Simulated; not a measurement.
# AlIn3Sb4: a closer look at a trial structure

The task, for AlIn3Sb4: compute bands, density of states and charges, tighten the relaxation, test it by its phonons and get its elastic tensor.

Computed with an electronic-structure code (DFT PBE, scalar-relativistic, plane waves, PAW, unless a step's input says otherwise).

2 further runs of the same task are left out: 1 that didn't finish, 1 set aside as unsound or not needed.

### Step 1. The structure to begin with

The structure is cubic, space group P-43m (No. 215). Conventional cell: a = 6.527 Å, b = 6.527 Å, c = 6.527 Å, α = 90.00°, β = 90.00°, γ = 90.00°. Around Al (site symmetry -43m) lie 4 Sb at 2.72 Å. In (site symmetry -42m) has 4 Sb at 2.86 Å as nearest neighbours. Around Sb (site symmetry 3m) lie 1 Al at 2.72 Å and 3 In at 2.86 Å.

As a file:

```cif
data_structure
_symmetry_space_group_name_H-M 'P 1'
_symmetry_Int_Tables_number 1
_cell_length_a 6.5273
_cell_length_b 6.5273
_cell_length_c 6.5273
_cell_angle_alpha 90.000
_cell_angle_beta 90.000
_cell_angle_gamma 90.000
_cell_volume 278.10
loop_
_atom_site_label
_atom_site_type_symbol
_atom_site_fract_x
_atom_site_fract_y
_atom_site_fract_z
_atom_site_occupancy
Al1 Al 0.50000 0.50000 0.50000 1
In1 In 0.00000 0.50000 0.00000 1
In2 In 0.00000 0.00000 0.50000 1
In3 In 0.50000 0.00000 0.00000 1
Sb1 Sb 0.25901 0.74099 0.74099 1
Sb2 Sb 0.25901 0.25901 0.25901 1
Sb3 Sb 0.74099 0.74099 0.25901 1
Sb4 Sb 0.74099 0.25901 0.74099 1
```

It is the end of an earlier relaxation with the same method, from a generated guess; it needn't be the stable form of this composition. At a tolerance of 0.05 Å it has space group P-43m (No. 215); it has 34.76 Å³/atom, an uncorrected energy of -0.13 eV/atom over the elements.

### Step 2. Bands, states and charges

input.yaml

```yaml
crystal:
  lattice:
    - [6.5273115378, 0.0, 0.0]
    - [0.0, 6.5273115378, 0.0]
    - [0.0, 0.0, 6.5273115378]
  atoms:
    - { symbol: Al, position: [0.5, 0.5, 0.5] }
    - { symbol: In, position: [0.0, 0.5, 0.0] }
    - { symbol: In, position: [0.0, 0.0, 0.5] }
    - { symbol: In, position: [0.5, 0.0, 0.0] }
    - { symbol: Sb, position: [0.2590086758, 0.7409913242, 0.7409913242] }
    - { symbol: Sb, position: [0.2590086758, 0.2590086758, 0.2590086758] }
    - { symbol: Sb, position: [0.7409913242, 0.7409913242, 0.2590086758] }
    - { symbol: Sb, position: [0.7409913242, 0.2590086758, 0.7409913242] }
basis:
  ecutwfc: 420
kpoints:
  mp_grid: { grid: [6, 6, 6] }
  band_path:
    path:
      - [[0.0, 0.0, 0.0], [0.0, 0.5, 0.0], [0.5, 0.5, 0.0], [0.0, 0.0, 0.0], [0.5, 0.5, 0.5], [0.0, 0.5, 0.0]]
      - [[0.5, 0.5, 0.5], [0.5, 0.5, 0.0]]
    npoints: 14
hamiltonian:
  xc: pbe
scf:
  occupations: { method: gaussian, width: 0.1 }
  n_extra_bands: 20
output:
  forces: true
  stress: true
  eigenvalues: true
  populations: true
  dos: { projected: true, de: 0.02, nscf_kmesh: { grid: [8, 8, 8] } }
  bader: true
  write_density: true
  write_potential: true
  elf: true
  volumetric_format: npy
```

Run with:

```
$ dft run input.yaml --threads 1 --pin off --max-ram 2560MiB --backend cpu --events-out ev --progress --plain --runs-dir out
```

What it wrote:

```text
Warning: RAYON_NUM_THREADS=1 ignored (pool sized by the plan → 1); use --threads N
scf.n_extra_bands = 20 over 51 filled bands (N_el = 102.0): the run solves 71 bands
Engine: dft, x86_64-unknown-linux-gnu
Pseudopotentials: kind: paw
Pseudopotential: Al, paw, valence charge 3, recommended cutoff 420 eV (normal), Al.paw
Pseudopotential: In, paw, valence charge 13, recommended cutoff 420 eV (normal), In.paw
Pseudopotential: Sb, paw, valence charge 15, recommended cutoff 420 eV (normal), Sb.paw
Functional definition: PBE
  parameter kappa = 0.804
  parameter beta = 0.06672455060314922
  exchange = pbe_x(kappa = kappa, mu = beta*pi^2/3)
  correlation = pbe_c(beta = beta)
Crystal: 8 atoms, lattice volume = 278.101 Å³
Basis set: ecut = 420 eV, 5449 PW (Γ), exchange–correlation on 90×90×90 points (8 copies of the dense FFT grid, shifted against one another)
Bands: 71, of which v1, the nominal top of the filled ones, is band 51 counted from 1 (50 counted from 0)
Symmetry: 24 space group operations
Space group: P-43m (ITA 215), of the structure as read, at distance tolerance 6.5e-5 Å
k-points: 20 of 216 (time reversal used)
Non-local potential: Al, projectors of the file, l = 0: 2, l = 1: 2, l = 2: 1
Non-local potential: In, projectors of the file, l = 0: 2, l = 1: 2, l = 2: 2, l = 3: 2
Non-local potential: Sb, projectors of the file, l = 0: 2, l = 1: 2, l = 2: 2, l = 3: 2
PAW form: soft (Blöchl's): semilocal exchange-correlation on the pseudo side does not see the compensation charge
PAW one-centre angular grid: Al, 110 points (default); XC on 64 Gauss nodes
PAW one-centre angular grid: In, 590 points (default); XC on 64 Gauss nodes
PAW one-centre angular grid: Sb, 590 points (default); XC on 64 Gauss nodes
Initial density: superposition of atomic densities (neutral atoms: chi_scale 0, normalization atom), corrected by the library's trained network
Initial wavefunctions: pseudopotential atomic-orbital guess
Functional: x = pbe(κ = 0.804, μ = 0.2195149727645171), c = pbe(β = 0.06672455060314922)
SCF iter   1: F=—  HF=-43270.052745 eV  |F-HF|=—  |Δ(HF+E_count)|=         —  Δρ=1.69e-3  dr2=1.83e-2  ethr=1.77e-3  ⟨swp⟩=7.9  Hψ=6432  notcnv=0  defer=52
preconditioner: auto → Resta (q_TF=auto, 2.308 Å⁻¹)  ε∞=2.6  [insulator: Δε(μ)=0.522 eV  Ē_g=13.765 eV  σ=0.100 eV  W_gap=0.79  n_scr=56 (ndim 8)  ℏωp=17.5 eV  f_vac=0.100  D(μ)=0.22/eV (n_scr^D=0)  ε∞_Penn≈2.6]
SCF iter   2: F=—  HF=-43270.042537 eV  |F-HF|=—  |Δ(HF+E_count)|=   1.02e-2  Δρ=9.53e-4  dr2=5.09e-3  ethr=1.80e-5  ⟨swp⟩=2.0  Hψ=2243  notcnv=0  defer=59
SCF iter   3: F=—  HF=-43270.042518 eV  |F-HF|=—  |Δ(HF+E_count)|=   1.83e-5  Δρ=4.35e-4  dr2=7.10e-4  ethr=4.99e-6  ⟨swp⟩=2.0  Hψ=1761  notcnv=0  defer=59
SCF iter   4: F=—  HF=-43270.042586 eV  |F-HF|=—  |Δ(HF+E_count)|=   6.76e-5  Δρ=1.81e-4  dr2=1.15e-4  ethr=6.96e-7  ⟨swp⟩=2.0  Hψ=1746  notcnv=0  defer=59
SCF iter   5: F=—  HF=-43270.042698 eV  |F-HF|=—  |Δ(HF+E_count)|=   1.12e-4  Δρ=5.65e-5  dr2=1.56e-5  ethr=1.13e-7  ⟨swp⟩=2.9  Hψ=2101  notcnv=0  defer=59
SCF iter   6: F=—  HF=-43270.042619 eV  |F-HF|=—  |Δ(HF+E_count)|=   7.91e-5  Δρ=2.64e-5  dr2=1.92e-6  ethr=1.53e-8  ⟨swp⟩=2.1  Hψ=1980  notcnv=0  defer=59
SCF iter   7: F=-43270.042620 eV  HF=-43270.042620 eV  |F-HF|=1.26e-7  |Δ(HF+E_count)|=   1.67e-6  Δρ=3.31e-6  dr2=3.63e-8  ethr=9.80e-11  ⟨swp⟩=16.6  Hψ=11518  notcnv=0
SCF 1 converged in 7 iterations: F = -43270.042620 eV  dr2 = 3.63e-8
NSCF: frozen V_eff on 86 k-points
NSCF: frozen V_eff on 35 k-points
SCF converged after 7 iterations
Free energy (F): -43270.042620 eV
Harris-Foulkes:  -43270.042620 eV  (|F-HF|=1.26e-7)
Internal energy: -43270.041508 eV  (E = F + TS)
E sigma→0 (E₀):  -43270.042064 eV
Entropy (-TS):   -0.001112 eV (-0.139 meV/atom)
Fermi energy:    6.434730 eV
--- Per-component energies (eV) ---
  E_band       = -1052.300964
  E_kinetic    = 1576.234906
  E_local      = -11968.006342  (includes V_loc(G=0)·N_el)
  E_nonlocal   = 2563.031735
  E_hartree    = 5192.112127
  E_xc         = -1236.125262
  E_vxc        = -707.578517  (∫ρ·V_xc dr)
  E_paw        = -31237.983579  (= ΣΔE_a)
  E_vpaw       = -2900.200456  (= ΣTr[D̂ρ^β])
  E_aug_tail   = 0.000069  (compensation charges beyond the density's cutoff)
  E_ewald      = -8159.305162
  E_smearing   = -0.001112  (= −TS)
  E_closure    = 0.000000  (closes the sum)
  Σ components = -43270.042620   (vs F -43270.042620, Δ=0.00e0)
--- Forces (eV/Å), atoms counted from 1 ---
  atom   1  Al     0.00000000    -0.00000000     0.00000000
  atom   2  In     0.00000000     0.00000000    -0.00000000
  atom   3  In     0.00000000    -0.00000000     0.00000000
  atom   4  In     0.00000000    -0.00000000     0.00000000
  atom   5  Sb     0.00047214    -0.00047214    -0.00047214
  atom   6  Sb     0.00047214     0.00047214     0.00047214
  atom   7  Sb    -0.00047214    -0.00047214     0.00047214
  atom   8  Sb    -0.00047214     0.00047214    -0.00047214
  max |Σ_I F_I| component: 1.85e-17 eV/Å
--- Stress (GPa, compression-positive) ---
        0.019421       0.000000       0.000000
        0.000000       0.019421      -0.000000
        0.000000      -0.000000       0.019421
  P = ⅓ Tr σ = 0.0194 GPa (0.194 kbar)
--- Band table (eV; the first three rows and the last of 20) ---
  k-point 0: bands = ["-22.0078", "-22.0078", "-22.0062", "-22.0062", "-22.0062", "-22.0045", "-22.0045", "-22.0045", "-21.9967", "-21.9932", "-21.9932", "-21.9932", "-21.9877", "-21.9877", "-21.9877", "-21.9873", "-21.9873", "-21.9857", "-21.9857", "-21.9857", "-8.0625", "-8.0625", "-8.0625", "-8.0012", "-8.0012", "-8.0012", "-7.9788", "-7.9788", "-7.9788", "-7.9699", "-7.9534", "-7.9534", "-7.9479", "-7.9479", "-7.9330", "-3.9526", "-2.1955", "-2.1955", "-2.1955", "0.8273", "0.8273", "0.8655", "4.2616", "4.2616", "4.2616", "4.4162", "4.4162", "4.4162", "6.2488", "6.3782", "6.3782", "6.3782", "7.5372", "7.5372", "7.8602", "7.8602", "7.8602", "8.2880", "9.4288", "9.4288", "9.4288", "12.2498", "14.1298", "14.1298", "14.1298", "14.3686", "14.3686", "14.4648", "14.4648", "14.4648", "15.1632"]
  k-point 1: bands = ["-22.0077", "-22.0076", "-22.0063", "-22.0061", "-22.0061", "-22.0047", "-22.0046", "-22.0046", "-21.9965", "-21.9934", "-21.9932", "-21.9932", "-21.9877", "-21.9877", "-21.9877", "-21.9874", "-21.9873", "-21.9858", "-21.9858", "-21.9858", "-8.0605", "-8.0605", "-8.0601", "-8.0043", "-8.0009", "-8.0009", "-7.9815", "-7.9815", "-7.9790", "-7.9687", "-7.9539", "-7.9528", "-7.9482", "-7.9473", "-7.9339", "-3.8751", "-2.4004", "-2.1888", "-2.1888", "0.8580", "0.8741", "1.1518", "4.1153", "4.1824", "4.1824", "4.2087", "4.4563", "4.4563", "5.1481", "6.1523", "6.1523", "7.4206", "7.6280", "7.9661", "8.0252", "8.2030", "8.2030", "8.6108", "9.1766", "9.7941", "9.7941", "12.7021", "13.3108", "13.3746", "13.3746", "13.6364", "13.7950", "13.8875", "13.8875", "14.4063", "14.4312"]
  k-point 2: bands = ["-22.0074", "-22.0070", "-22.0066", "-22.0059", "-22.0059", "-22.0053", "-22.0048", "-22.0048", "-21.9961", "-21.9939", "-21.9932", "-21.9932", "-21.9877", "-21.9875", "-21.9875", "-21.9875", "-21.9870", "-21.9861", "-21.9860", "-21.9860", "-8.0562", "-8.0562", "-8.0545", "-8.0112", "-7.9995", "-7.9995", "-7.9880", "-7.9880", "-7.9795", "-7.9658", "-7.9556", "-7.9519", "-7.9484", "-7.9452", "-7.9363", "-3.6479", "-2.8375", "-2.1751", "-2.1751", "0.9241", "0.9241", "1.8971", "3.7944", "3.8627", "3.9809", "3.9809", "4.0833", "4.6957", "4.6957", "5.6579", "5.6579", "7.7460", "8.1425", "8.5813", "8.8504", "8.9644", "9.1305", "9.1305", "9.4073", "10.6377", "10.6377", "11.9198", "11.9198", "12.2094", "12.2665", "12.4628", "12.8019", "12.8019", "13.3243", "13.8309", "14.5787"]
  k-point 19: bands = ["-22.0063", "-22.0063", "-22.0063", "-22.0060", "-22.0060", "-22.0060", "-22.0054", "-22.0054", "-21.9954", "-21.9938", "-21.9938", "-21.9938", "-21.9872", "-21.9872", "-21.9870", "-21.9870", "-21.9870", "-21.9864", "-21.9864", "-21.9864", "-8.0580", "-8.0362", "-8.0362", "-8.0362", "-7.9999", "-7.9999", "-7.9999", "-7.9943", "-7.9943", "-7.9565", "-7.9565", "-7.9565", "-7.9395", "-7.9395", "-7.9395", "-2.7404", "-2.7404", "-2.7404", "-2.6928", "1.0467", "1.0467", "1.0467", "1.3192", "5.2778", "5.2778", "5.2778", "5.6035", "5.6035", "5.6035", "5.6764", "5.6764", "6.9158", "6.9158", "6.9158", "7.2383", "9.9191", "9.9191", "10.1543", "10.1543", "10.1543", "10.4290", "10.4290", "10.4290", "12.5342", "12.5342", "12.5342", "12.8986", "14.4843", "14.7248", "14.7248", "14.7248"]
--- Löwdin populations: 8 sites ---
  site symbol       q [e]
     0     Al      2.9712
     1     In     13.0278
     2     In     13.0278
     3     In     13.0278
     4     Sb     14.9440
     5     Sb     14.9440
     6     Sb     14.9440
     7     Sb     14.9440
  spilling = 0.001660 (of n_electrons = 102.000000)
--- Bader charges: 8 sites ---
  site symbol  charge [e]  shift [e]
     0     Al      1.5644     0.0034
     1     In      0.4599     0.0001
     2     In      0.4599     0.0001
     3     In      0.4599     0.0001
     4     Sb     -0.7360     0.0008
     5     Sb     -0.7360     0.0008
     6     Sb     -0.7360     0.0008
     7     Sb     -0.7360     0.0008
  estimated error of the sums over rays = 3.9e-4 e
```

Wall time 7.3 min (1 thread of Intel Xeon at 2.50GHz (Skylake/Cascade Lake), shared host); peak memory 1.2 GiB.

By site:

```tsv
atom	Löwdin electrons	Bader charge (e)	Bader volume (Å³)
Al1	2.97	+1.56	13.2
In2	13.03	+0.46	29.2
In3	13.03	+0.46	29.2
In4	13.03	+0.46	29.2
Sb5	14.94	-0.74	44.3
Sb6	14.94	-0.74	44.3
Sb7	14.94	-0.74	44.3
Sb8	14.94	-0.74	44.3
```

The Löwdin counts miss 0.17 of the 102 electrons, which the atomic orbitals do not span, so they are no charges.

From bands.tsv, the levels nearest the Fermi level at the path's corners, in eV from the Fermi level:

```
point  band 48  band 49  band 50  band 51  band 52  band 53  band 54  band 55
    Γ    -2.02    -0.19    -0.06    -0.06    -0.06     1.10     1.10     1.43
    X    -1.44    -1.44    -1.18    -1.18     1.54     1.60     2.43     2.54
    M    -1.10    -1.10    -1.01    -0.71     1.68     2.11     2.15     2.15
    Γ    -2.02    -0.19    -0.06    -0.06    -0.06     1.10     1.10     1.43
    R    -0.83    -0.83    -0.76    -0.76     0.48     0.48     0.48     0.80
    X    -1.44    -1.44    -1.18    -1.18     1.54     1.60     2.43     2.54
    R    -0.83    -0.83    -0.76    -0.76     0.48     0.48     0.48     0.80
    M    -1.10    -1.10    -1.01    -0.71     1.68     2.11     2.15     2.15
```

States per cell in windows of 1 eV, from dos.tsv and pdos.tsv (zero at the Fermi level):

```
from  to  total  Al 3p  In 5s  In 5p  Sb 5s  Sb 5p
  -8  -7   0.00   0.00   0.00   0.00   0.00   0.00
  -7  -6   0.00   0.00   0.00   0.00   0.00   0.00
  -6  -5   4.31   0.08   1.76   0.16   0.16   1.78
  -5  -4   2.33   0.06   0.64   0.14   0.24   0.97
  -4  -3   0.96   0.04   0.17   0.07   0.12   0.43
  -3  -2   6.47   0.69   0.19   1.60   0.12   3.74
  -2  -1   7.13   0.53   0.12   1.72   0.07   4.60
  -1   0   2.80   0.06   0.02   0.61   0.01   2.05
   0   1   0.26   0.02   0.07   0.04   0.04   0.07
   1   2   5.28   0.45   1.09   0.95   0.55   1.70
   2   3   4.46   0.42   0.49   1.27   0.44   1.19
   3   4   6.84   0.80   0.20   2.96   0.31   1.54
   4   5   6.59   0.75   0.15   2.29   0.15   1.66
   5   6   5.70   0.53   0.11   1.72   0.21   1.22
```

A further 78 or so states lie below the table's range.

Density in a lattice plane of the grid's cell (edges 6.53 and 6.53 Å, at 0.500 of the third edge), which holds Al and In.

Ten even steps from ' ' (0.01 e/Å³) to '@' (12.51 e/Å³):
```
**==::                                      ::==
::..                                          ..
                                                
                                                
                                                
                                                
                                                
                                                
                                                
                                                
                                                
                                                
                                                
                                                
                                                
                                                
                                                
::..                                          ..
**==::                                      ::==
@@##--                                      --##
```
Columns run along the first of these edges and rows up along the second, over one cell in 24 and 20 even steps from the bottom left corner. Atoms in the plane (fractional): Al at (0.50, 0.50), In at (0.00, 0.00).

ELF in the same plane.

Ten even steps from ' ' (0.00) to '@' (0.70):
```
    ::----==--::..              ..::--==----::  
::::------++==--::..          ..::--==++------::
------==++****++==::..      ..::==++****++==----
----==++**##****++==--::..::--==++****##**++==--
----==++****######**++==--==++**######****++==--
..::--==++**####%%%%##******##%%%%####**++==--::
  ....::==++**%%@@@@@@%%##%%@@@@@@%%**++==::....
      ..::==++##@@@@%%==--==%%@@@@##++==::..    
        ..::==**%%##--  ..  --##%%**==::..      
        ..::--++##++..::==::..++##++--::..      
        ..::==**%%##--  ..  --##%%**==::..      
      ..::==++##@@@@%%==--==%%@@@@##++==::..    
  ....::==++**%%@@@@@@%%##%%@@@@@@%%**++==::....
..::--==++**####%%%%##******##%%%%####**++==--::
----==++****######**++==--==++**######****++==--
----==++**##****++==--::..::--==++****##**++==--
------==++****++==::..      ..::==++****++==----
::::------++==--::..          ..::--==++------::
    ::----==--::..              ..::--==----::  
    ..--------..                  ..--------..  
```
Columns run along the first of these edges and rows up along the second, over one cell in 24 and 20 even steps from the bottom left corner. Atoms in the plane (fractional): Al at (0.50, 0.50), In at (0.00, 0.00).

Both are smooth fields of the valence electrons: close to the nuclei they are not physical.

Outside the cores ELF peaks at 0.91 on the Al–Sb line, 1.1 Å from Al; 0.67 on the Sb–In line, 1.3 Å from Sb.

[end of part 1 of 3]
